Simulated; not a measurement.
# Er (bcc): the equilibrium volume

Program: an electronic-structure code. Level of theory: DFT PBE, scalar-relativistic, plane waves, PAW. These are calculated values, not measurements.

### 1 The system as given

The structure is cubic, space group Im-3m (No. 229). The conventional cell has a = 3.944 Å, b = 3.944 Å, c = 3.944 Å, α = 90.00°, β = 90.00°, γ = 90.00°. Er (site symmetry m-3m) is surrounded by 8 Er at 3.42 Å.

As a file:

```
CELL_PARAMETERS angstrom
-1.97195 1.97195 1.97195
1.97195 -1.97195 1.97195
1.97195 1.97195 -1.97195
ATOMIC_POSITIONS crystal
Er 0.00000 0.00000 0.00000
```

The moments start at Er 3.00 μB.

### 2 At the starting volume

File input.yaml:

```yaml
crystal:
  lattice:
    - [-1.9719543936, 1.9719543936, 1.9719543936]
    - [1.9719543936, -1.9719543936, 1.9719543936]
    - [1.9719543936, 1.9719543936, -1.9719543936]
  atoms:
    - { symbol: Er, position: [0.0, 0.0, 0.0], spin: 3.0 }
basis:
  ecutwfc: 420
  ecutrho_ratio: 4
kpoints:
  mp_grid: { grid: [16, 16, 16] }
hamiltonian:
  xc: pbe
scf:
  occupations: { method: gaussian, width: 0.05 }
output:
  forces: true
  stress: true
  eigenvalues: true
  populations: true
magnetization:
  spin_polarized: true
```

Q: Estimate wall time and peak memory on 2 threads of an Arm CPU, shared host.

About 62 s, with a peak of 0.46 GiB.
